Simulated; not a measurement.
# PdWO4: a trial structure relaxed, part 3 of 3

Where does PdWO4 go from the start given, zircon type (I4_1/amd, No. 141)?

DFT PBE, scalar-relativistic, plane waves, PAW. Earlier steps stand in the parts before.

### 4 Full relaxation

The input, input.yaml:

```yaml
crystal:
  lattice:
    - [-3.1414986012, 3.1414986012, 3.5157111647]
    - [3.1414986012, -3.1414986012, 3.5157111647]
    - [3.1414986012, 3.1414986012, -3.5157111647]
  atoms:
    - { symbol: Pd, position: [0.25, 0.75, 0.5] }
    - { symbol: Pd, position: [0.5, 0.5, 0.0] }
    - { symbol: W, position: [0.75, 0.25, 0.5] }
    - { symbol: W, position: [0.0, 0.0, 0.0] }
    - { symbol: O, position: [0.082037036, 0.2635157993, 0.8185212367] }
    - { symbol: O, position: [0.0135157993, 0.6949945626, 0.6814787633] }
    - { symbol: O, position: [0.4449945626, 0.2635157993, 0.1814787633] }
    - { symbol: O, position: [0.0135157993, 0.332037036, 0.3185212367] }
    - { symbol: O, position: [0.667962964, 0.9864842007, 0.6814787633] }
    - { symbol: O, position: [0.7364842007, 0.917962964, 0.1814787633] }
    - { symbol: O, position: [0.3050054374, 0.9864842007, 0.3185212367] }
    - { symbol: O, position: [0.7364842007, 0.5550054374, 0.8185212367] }
basis:
  ecutwfc: 420
kpoints:
  mp_grid: { grid: [8, 8, 8] }
hamiltonian:
  xc: pbe
scf:
  occupations: { method: gaussian, width: 0.1 }
output:
  forces: true
  stress: true
  eigenvalues: true
relax:
  adjacent_minimum: "off"
  f_tol: 0.01
  max_steps: 80
  cell: { stress_tol: 0.05 }
```

Launch:

```bash
> dft run input.yaml --threads 1 --pin off --max-ram 2560MiB --backend cpu --events-out ev --progress --plain --runs-dir out
```

The program printed:

```text
Warning: RAYON_NUM_THREADS=1 ignored (pool sized by the plan → 1); use --threads N
Engine: dft, aarch64-unknown-linux-gnu
Pseudopotentials: kind: paw
Pseudopotential: Pd, paw, valence charge 18, recommended cutoff 420 eV (normal), Pd.paw
Pseudopotential: W, paw, valence charge 14, recommended cutoff 420 eV (normal), W.paw
Pseudopotential: O, paw, valence charge 6, recommended cutoff 420 eV (normal), O.paw
Functional definition: PBE
  parameter kappa = 0.804
  parameter beta = 0.06672455060314922
  exchange = pbe_x(kappa = kappa, mu = beta*pi^2/3)
  correlation = pbe_c(beta = beta)
Crystal: 12 atoms, lattice volume = 138.786 Å³
Basis set: ecut = 420 eV, 2755 PW (Γ), exchange–correlation on 80×80×80 points (8 copies of the dense FFT grid, shifted against one another)
Bands: 68, of which v1, the nominal top of the filled ones, is band 56 counted from 1 (55 counted from 0)
Symmetry: 16 space group operations
Space group: I41/amd (ITA 141), of the structure as read, at distance tolerance 5.2e-5 Å
k-points: 59 of 512
Non-local potential: Pd, projectors of the file, l = 0: 2, l = 1: 2, l = 2: 2, l = 3: 1
Non-local potential: W, projectors of the file, l = 0: 3, l = 1: 2, l = 2: 2, l = 3: 1
Non-local potential: O, projectors of the file, l = 0: 2, l = 1: 2, l = 2: 1
PAW form: soft (Blöchl's): semilocal exchange-correlation on the pseudo side does not see the compensation charge
PAW one-centre angular grid: Pd, 590 points (default); XC on 64 Gauss nodes
PAW one-centre angular grid: W, 590 points (default); XC on 64 Gauss nodes
PAW one-centre angular grid: O, 110 points (default); XC on 64 Gauss nodes
Initial density: superposition of atomic densities (neutral atoms: chi_scale 0, normalization atom), corrected by the library's trained network
Initial wavefunctions: pseudopotential atomic-orbital guess
Functional: x = pbe(κ = 0.804, μ = 0.2195149727645171), c = pbe(β = 0.06672455060314922)
SCF iter   1: F=—  HF=-39247.368808 eV  |F-HF|=—  |Δ(HF+E_count)|=         —  Δρ=1.24e-2  dr2=1.97e-1  ethr=1.77e-3  ⟨swp⟩=5.8  Hψ=14523  notcnv=0  defer=3
preconditioner: auto → LDOS  [metal: Δε(μ)=0.006 eV  Ē_g=9.621 eV  σ=0.100 eV  W_gap=0.04  n_scr=42 (ndim 8)  ℏωp=28.2 eV  f_vac=0.026  D(μ)=5.05/eV (n_scr^D=42)  β→1.0]
SCF iter   2: F=—  HF=-39247.342820 eV  |F-HF|=—  |Δ(HF+E_count)|=   2.60e-2  Δρ=5.72e-3  dr2=3.94e-2  ethr=1.76e-4  ⟨swp⟩=2.0  Hψ=7038  notcnv=0  defer=219
SCF iter   3: F=—  HF=-39247.333291 eV  |F-HF|=—  |Δ(HF+E_count)|=   9.53e-3  Δρ=1.67e-3  dr2=4.44e-3  ethr=3.51e-5  ⟨swp⟩=2.0  Hψ=6118  notcnv=0  defer=219
SCF iter   4: F=—  HF=-39247.332765 eV  |F-HF|=—  |Δ(HF+E_count)|=   5.26e-4  Δρ=6.08e-4  dr2=6.95e-4  ethr=3.96e-6  ⟨swp⟩=2.1  Hψ=5109  notcnv=0  defer=219
SCF iter   5: F=—  HF=-39247.332678 eV  |F-HF|=—  |Δ(HF+E_count)|=   8.64e-5  Δρ=1.37e-4  dr2=2.09e-5  ethr=6.21e-7  ⟨swp⟩=2.7  Hψ=6211  notcnv=0  defer=219
SCF iter   6: F=—  HF=-39247.332680 eV  |F-HF|=—  |Δ(HF+E_count)|=   1.48e-6  Δρ=2.64e-5  dr2=6.78e-7  ethr=1.86e-8  ⟨swp⟩=2.0  Hψ=5577  notcnv=0  defer=219
SCF iter   7: F=-39247.332680 eV  HF=-39247.332680 eV  |F-HF|=1.24e-9  |Δ(HF+E_count)|=   2.06e-7  Δρ=3.29e-6  dr2=8.91e-9  ethr=8.93e-11  ⟨swp⟩=9.7  Hψ=15974  notcnv=0
SCF 1 converged in 7 iterations: F = -39247.332680 eV  dr2 = 8.91e-9
relax step   1: F+E_penalty+E_count = -39247.33268011 eV  Δ(F+E_penalty+E_count) = +0.000e0 eV  max|allowed force component| = 2.467e-2 eV/Å  Δτ_max = 0.0000 Å  P = -0.060 GPa  Ω = 138.786 Å³  (7 SCF iters, dr2 threshold 1.00e-7 eV, accepted)
Crystal: 12 atoms, lattice volume = 138.746 Å³
Initial density: handed on by an earlier stage of this run
Initial wavefunctions: those handed on with the density
iter 1 solved again at ethr=8.41e-8 eV; its pass at ethr=3.10e-3 eV (dr2=9.42e-5 eV) is discarded
SCF iter   1: F=—  HF=-39247.332978 eV  |F-HF|=—  |Δ(HF+E_count)|=         —  Δρ=2.12e-4  dr2=9.18e-5  ethr=8.41e-8  ⟨swp⟩=2.8  Hψ=15037  notcnv=0
preconditioner: auto → LDOS  [metal: Δε(μ)=0.026 eV  Ē_g=9.655 eV  σ=0.100 eV  W_gap=0.14  n_scr=42 (ndim 8)  ℏωp=28.2 eV  f_vac=0.029  D(μ)=5.23/eV (n_scr^D=42)  β→1.0]
SCF iter   2: F=—  HF=-39247.332969 eV  |F-HF|=—  |Δ(HF+E_count)|=   9.57e-6  Δρ=1.23e-4  dr2=1.71e-5  ethr=8.19e-8  ⟨swp⟩=2.1  Hψ=5709  notcnv=0
SCF iter   3: F=—  HF=-39247.332969 eV  |F-HF|=—  |Δ(HF+E_count)|=   8.11e-8  Δρ=4.99e-5  dr2=4.36e-6  ethr=1.53e-8  ⟨swp⟩=2.0  Hψ=6326  notcnv=0
SCF iter   4: F=—  HF=-39247.332968 eV  |F-HF|=—  |Δ(HF+E_count)|=   4.77e-7  Δρ=1.39e-5  dr2=4.35e-7  ethr=3.89e-9  ⟨swp⟩=1.4  Hψ=4035  notcnv=0
SCF iter   5: F=-39247.332968 eV  HF=-39247.332968 eV  |F-HF|=1.38e-8  |Δ(HF+E_count)|=   3.38e-8  Δρ=2.76e-6  dr2=1.55e-8  ethr=3.41e-11  ⟨swp⟩=3.7  Hψ=14223  notcnv=0
SCF 2 converged in 5 iterations: F = -39247.332968 eV  dr2 = 1.55e-8
relax step   2: F+E_penalty+E_count = -39247.33296815 eV  Δ(F+E_penalty+E_count) = -2.880e-4 eV  max|allowed force component| = 5.572e-3 eV/Å  Δτ_max = 0.0006 Å  P = +0.024 GPa  Ω = 138.746 Å³  energy of the carried Pulay correction = +1.768e-4 eV  (5 SCF iters, dr2 threshold 3.82e-8 eV, accepted)
Crystal: 12 atoms, lattice volume = 138.762 Å³
iter 1 solved again at ethr=2.23e-8 eV; its pass at ethr=3.10e-3 eV (dr2=2.50e-5 eV) is discarded
SCF iter   1: F=—  HF=-39247.332917 eV  |F-HF|=—  |Δ(HF+E_count)|=         —  Δρ=1.10e-4  dr2=2.43e-5  ethr=2.23e-8  ⟨swp⟩=2.0  Hψ=15585  notcnv=0
preconditioner: auto → LDOS  [metal: Δε(μ)=0.026 eV  Ē_g=9.653 eV  σ=0.100 eV  W_gap=0.14  n_scr=42 (ndim 8)  ℏωp=28.2 eV  f_vac=0.029  D(μ)=5.23/eV (n_scr^D=42)  β→1.0]
SCF iter   2: F=—  HF=-39247.332912 eV  |F-HF|=—  |Δ(HF+E_count)|=   4.17e-6  Δρ=2.92e-5  dr2=1.65e-6  ethr=2.17e-8  ⟨swp⟩=1.0  Hψ=4012  notcnv=0
SCF iter   3: F=—  HF=-39247.332912 eV  |F-HF|=—  |Δ(HF+E_count)|=   1.42e-7  Δρ=1.90e-5  dr2=6.03e-7  ethr=1.47e-9  ⟨swp⟩=2.0  Hψ=6667  notcnv=0
SCF iter   4: F=—  HF=-39247.332912 eV  |F-HF|=—  |Δ(HF+E_count)|=   8.71e-8  Δρ=5.13e-6  dr2=3.01e-8  ethr=5.38e-10  ⟨swp⟩=2.6  Hψ=6792  notcnv=0
SCF iter   5: F=-39247.332912 eV  HF=-39247.332912 eV  |F-HF|=4.29e-10  |Δ(HF+E_count)|=   4.55e-9  Δρ=9.44e-7  dr2=7.38e-10  ethr=2.58e-11  ⟨swp⟩=4.0  Hψ=12481  notcnv=0
SCF 3 converged in 5 iterations: F = -39247.332912 eV  dr2 = 7.38e-10
relax step   3: F+E_penalty+E_count = -39247.33291212 eV  Δ(F+E_penalty+E_count) = +5.603e-5 eV  max|allowed force component| = 1.527e-3 eV/Å  Δτ_max = 0.0002 Å  P = -0.011 GPa  Ω = 138.762 Å³  energy of the carried Pulay correction = +1.051e-4 eV  (5 SCF iters, dr2 threshold 2.89e-8 eV, accepted)
Initial wavefunctions: pseudopotential atomic-orbital guess (no wavefunctions were taken with the density)
iter 1 solved again at ethr=3.28e-8 eV; its pass at ethr=3.10e-3 eV (dr2=3.68e-5 eV) is discarded
SCF iter   1: F=—  HF=-39247.332775 eV  |F-HF|=—  |Δ(HF+E_count)|=         —  Δρ=4.42e-5  dr2=6.00e-8  ethr=3.28e-8  ⟨swp⟩=3.8  Hψ=25919  notcnv=0
preconditioner: auto → LDOS  [metal: Δε(μ)=0.026 eV  Ē_g=9.652 eV  σ=0.100 eV  W_gap=0.14  n_scr=42 (ndim 8)  ℏωp=28.2 eV  f_vac=0.029  D(μ)=5.24/eV (n_scr^D=42)  β→1.0]
SCF iter   2: F=—  HF=-39247.332803 eV  |F-HF|=—  |Δ(HF+E_count)|=   2.74e-5  Δρ=1.31e-6  dr2=1.76e-9  ethr=5.36e-11  ⟨swp⟩=3.3  Hψ=8417  notcnv=0
SCF iter   3: F=—  HF=-39247.332803 eV  |F-HF|=—  |Δ(HF+E_count)|=  7.28e-11  Δρ=7.28e-7  dr2=6.44e-10  ethr=1.00e-12  ⟨swp⟩=7.4  Hψ=17451  notcnv=0
SCF iter   4: F=-39247.332803 eV  HF=-39247.332803 eV  |F-HF|=3.64e-11  |Δ(HF+E_count)|=  1.24e-10  Δρ=1.88e-7  dr2=3.98e-11  ethr=1.00e-12  ⟨swp⟩=3.6  Hψ=14100  notcnv=0
SCF 4 converged in 4 iterations: F = -39247.332803 eV  dr2 = 3.98e-11
relax step   4: F+E_penalty+E_count = -39247.33280273 eV  Δ(F+E_penalty+E_count) = +1.094e-4 eV  max|allowed force component| = 1.530e-3 eV/Å  Δτ_max = 0.0000 Å  P = -0.012 GPa  Ω = 138.762 Å³  stress off target by 3.38e-2 GPa  SCF on the basis re-selected at this cell (its energy is not comparable with the rows above)  (4 SCF iters)
basis re-selected at this cell: Δ(F+E_penalty+E_count) = +1.094e-4 eV, ΔP = -0.002 GPa vs the last step (what re-selecting the basis moved, of the pressure what is left beyond the Pulay correction that the steps carried, after the strain that the cell walked since its last selection, with what the two solves' SCF thresholds leave and, on support functions, any second-order correction that the steps lacked; it is no measure of the basis error at this ecutwfc). This SCF's stress stands 3.38e-2 GPa from its target on what of the cell is left free (relax.cell.stress_tol is 5.00e-2 GPa) and its largest allowed force component is 1.53e-3 eV/Å (relax.f_tol is 1.00e-2 eV/Å): within both
SCF converged after 4 iterations
Free energy (F): -39247.332803 eV
Harris-Foulkes:  -39247.332803 eV  (|F-HF|=3.64e-11)
Internal energy: -39247.306612 eV  (E = F + TS)
E sigma→0 (E₀):  -39247.319707 eV
Entropy (-TS):   -0.026191 eV (-2.183 meV/atom)
Fermi energy:    11.994233 eV
--- Per-component energies (eV) ---
  E_band       = -947.885404
  E_kinetic    = 3304.708908
  E_local      = -9177.822042  (includes V_loc(G=0)·N_el)
  E_nonlocal   = 818.072552
  E_hartree    = 3466.651161
  E_xc         = -1450.788863
  E_vxc        = -1639.833765  (∫ρ·V_xc dr)
  E_paw        = -25884.135439  (= ΣΔE_a)
  E_vpaw       = -1186.332880  (= ΣTr[D̂ρ^β])
  E_aug_tail   = 0.019460  (compensation charges beyond the density's cutoff)
  E_ewald      = -10324.012349
  E_smearing   = -0.026191  (= −TS)
  E_closure    = 0.000000  (closes the sum)
  Σ components = -39247.332803   (vs F -39247.332803, Δ=0.00e0)
--- Forces (eV/Å), atoms counted from 1 ---
  atom   1  Pd    -0.00000000    -0.00000000     0.00000000
  atom   2  Pd     0.00000000     0.00000000    -0.00000000
  atom   3  W      0.00000000    -0.00000000    -0.00000000
  atom   4  W     -0.00000000    -0.00000000     0.00000000
  atom   5  O      0.00000000    -0.00136651     0.00153038
  atom   6  O      0.00136651     0.00000000     0.00153038
  atom   7  O     -0.00000000     0.00136651     0.00153038
  atom   8  O     -0.00136651    -0.00000000     0.00153038
  atom   9  O     -0.00000000     0.00136651    -0.00153038
  atom  10  O      0.00136651     0.00000000    -0.00153038
  atom  11  O      0.00000000    -0.00136651    -0.00153038
  atom  12  O     -0.00136651    -0.00000000    -0.00153038
  max |Σ_I F_I| component: 4.34e-18 eV/Å
--- Stress (GPa, compression-positive) ---
       -0.001344       0.000000       0.000000
        0.000000      -0.001344      -0.000000
        0.000000      -0.000000      -0.033791
  P = ⅓ Tr σ = -0.0122 GPa (-0.122 kbar)
--- Band table (eV; the first three rows and the last of 59) ---
  k-point 0: bands = ["-72.3741", "-72.3736", "-64.3583", "-64.3550", "-38.5484", "-38.5458", "-37.9054", "-37.9054", "-37.9004", "-37.9004", "-28.5173", "-28.5173", "-28.4847", "-28.4585", "-28.4445", "-28.4445", "-8.6851", "-7.6432", "-6.8981", "-6.7481", "-6.7481", "-6.7020", "-5.8149", "-5.8149", "3.3953", "3.6477", "4.4634", "4.6807", "4.6807", "4.9846", "5.1803", "5.8731", "6.0902", "6.9514", "6.9514", "7.1311", "7.1311", "7.1341", "8.3613", "8.3613", "8.5033", "8.8161", "8.9981", "8.9981", "9.0394", "9.0394", "9.6885", "9.7728", "9.8216", "10.2113", "10.2983", "10.4576", "10.8242", "11.6905", "12.1456", "12.1456", "12.3870", "12.3870", "12.8946", "13.1848", "13.1848", "14.6097", "14.7309", "15.5630", "15.5630", "16.0078", "16.5042", "16.9679"]
  k-point 1: bands = ["-72.3741", "-72.3736", "-64.3582", "-64.3552", "-38.5483", "-38.5459", "-37.9052", "-37.9052", "-37.9005", "-37.9005", "-28.5176", "-28.5145", "-28.4881", "-28.4564", "-28.4473", "-28.4428", "-8.6246", "-7.6135", "-6.9147", "-6.7922", "-6.7901", "-6.6679", "-5.8668", "-5.8544", "3.5311", "3.8082", "4.5704", "4.6860", "4.7058", "5.1101", "5.2414", "5.8171", "5.9618", "6.8841", "6.9731", "7.0080", "7.1060", "7.3450", "8.1991", "8.3538", "8.4965", "8.7849", "8.7900", "8.8938", "8.9181", "8.9544", "9.6372", "9.7148", "9.9365", "10.2523", "10.3480", "10.5093", "10.9117", "11.5865", "12.0638", "12.1683", "12.3071", "12.4765", "12.8154", "13.0908", "13.2928", "14.4939", "14.7889", "15.3767", "15.5662", "16.2222", "16.5337", "17.1977"]
  k-point 2: bands = ["-72.3740", "-72.3736", "-64.3578", "-64.3555", "-38.5480", "-38.5462", "-37.9047", "-37.9047", "-37.9011", "-37.9011", "-28.5177", "-28.5067", "-28.4959", "-28.4553", "-28.4513", "-28.4400", "-8.4487", "-7.5275", "-7.1236", "-6.9023", "-6.7344", "-6.5822", "-6.0076", "-5.9636", "3.9063", "4.2334", "4.7394", "4.7848", "4.8552", "5.3847", "5.4646", "5.6409", "5.6971", "6.7442", "6.9213", "6.9825", "7.1600", "7.4791", "7.9037", "8.0856", "8.0966", "8.4127", "8.4766", "8.8483", "8.9144", "8.9252", "9.4695", "9.5476", "10.1044", "10.3292", "10.4749", "10.6950", "11.0850", "11.3561", "11.8884", "12.1507", "12.2169", "12.6122", "12.7980", "13.0041", "13.4630", "14.2012", "14.6993", "14.9316", "15.7441", "16.5341", "16.8234", "17.7083"]
  k-point 58: bands = ["-72.3738", "-72.3738", "-64.3567", "-64.3567", "-38.5471", "-38.5471", "-37.9061", "-37.9061", "-37.8997", "-37.8997", "-28.5222", "-28.5222", "-28.4718", "-28.4718", "-28.4396", "-28.4396", "-8.1295", "-8.1295", "-6.8780", "-6.8780", "-6.8028", "-6.8028", "-5.7418", "-5.7418", "3.5749", "3.5749", "4.6426", "4.6426", "4.7720", "4.7720", "5.9194", "5.9194", "6.3557", "6.3557", "6.7601", "6.7601", "7.4519", "7.4519", "7.9896", "7.9896", "8.6235", "8.6235", "8.7686", "8.7686", "9.0932", "9.0932", "9.1975", "9.1975", "10.3701", "10.3701", "10.8225", "10.8225", "11.2688", "11.2688", "11.6971", "11.6971", "12.6317", "12.6317", "13.2391", "13.2391", "13.7673", "13.7673", "14.6434", "14.6434", "15.4074", "15.4074", "17.8539", "17.8539"]
--- Relaxed structure (3 steps of the walk, 3 accepted, 1 SCFs on fresh bases) ---
  F+E_penalty+E_count = -39247.33280273 eV   max|allowed force component| = 1.530e-3 eV/Å   (the final SCF, on the basis selected at the relaxed cell)
  cell:  # Å, volume = 138.7622 Å³
    - [-3.1406840412382286, 3.1406840412382286, 3.5169225931448347]
    - [3.1406840412382286, -3.1406840412382286, 3.5169225931448347]
    - [3.1406840412382286, 3.1406840412382286, -3.5169225931448347]
  atoms:
    - { symbol: Pd, position: [0.2500000000000001, 0.75, 0.49999999999999994] }
    - { symbol: Pd, position: [0.5000000000000001, 0.5000000000000001, -1.3481351653805086e-21] }
    - { symbol: W, position: [0.75, 0.2500000000000001, 0.49999999999999994] }
    - { symbol: W, position: [3.3458190091093147e-22, 2.4470622321888377e-22, -1.3481351653805533e-21] }
    - { symbol: O, position: [0.08186659888617512, 0.2634203663271434, 0.8184462325590316] }
    - { symbol: O, position: [0.013420366327143387, 0.6949741337681118, 0.6815537674409682] }
    - { symbol: O, position: [0.4449741337681118, 0.26342036632714355, 0.18155376744096832] }
    - { symbol: O, position: [0.013420366327143458, 0.3318665988861752, 0.31844623255903176] }
    - { symbol: O, position: [0.6681334011138249, 0.9865796336728565, 0.6815537674409682] }
    - { symbol: O, position: [0.7365796336728566, 0.9181334011138249, 0.18155376744096835] }
    - { symbol: O, position: [0.30502586623188827, 0.9865796336728565, 0.31844623255903165] }
    - { symbol: O, position: [0.7365796336728565, 0.5550258662318882, 0.8184462325590316] }
```

Wall time 2.3 min (1 thread of Arm Neoverse V1, shared host); peak memory 0.68 GiB.

Relaxation path:

```csv
step,E - E(step 1) (eV/cell),largest force component (eV/Å),pressure (GPa),volume (Å³)
1,0.0000,0.0247,-0.06,138.79
2,-0.0003,0.0056,0.02,138.75
3,-0.0002,0.0015,-0.01,138.76
4,-0.0001,0.0015,-0.01,138.76
```

Step 1 is the start. Step 4 repeats the geometry before it on a plane-wave basis chosen anew for that cell, so its energy need not be comparable with the rows above.

Lengths and angles in the start's conventional setting:

|  | before | after | change |
| --- | --- | --- | --- |
| a (Å) | 6.283 | 6.281 | 0.0 % |
| b (Å) | 6.283 | 6.281 | 0.0 % |
| c (Å) | 7.031 | 7.034 | 0.0 % |
| volume (Å³/atom) | 11.57 | 11.56 | 0.0 % |
| shortest distance (Å) | 2.004 | 2.003 | -0.1 % |
| space group (0.01 Å) | I4_1/amd | I4_1/amd | same |

The run keeps the 16 symmetry operations of the start, so it could not have lowered the symmetry.

### 5 Results

This closing draws on all 3 parts. Changes of volume or cell count from the first structure of part 1.

Formation energies count from the elements, computed with the same settings in runs not shown here.

```
                          quantity                                                                      value
               cell (conventional)  a = 6.281 Å, b = 6.281 Å, c = 7.034 Å, α = 90.00°, β = 90.00°, γ = 90.00°
                       space group                                                         I4_1/amd (No. 141)
                            volume                                                              11.56 Å³/atom
                   gap on the mesh                                                               none (metal)
formation energy from the elements                                                             -1.018 eV/atom
```

The space group stayed I4_1/amd, and from the first guess the volume went from 11.46 to 11.56 Å³/atom. With -1.02 eV/atom it lies under the elements, which doesn't yet make it stable against other compounds of them. Spin-orbit coupling is left out for W. Spin polarisation is off in the runs that give these values; a magnetic solution could lie lower.
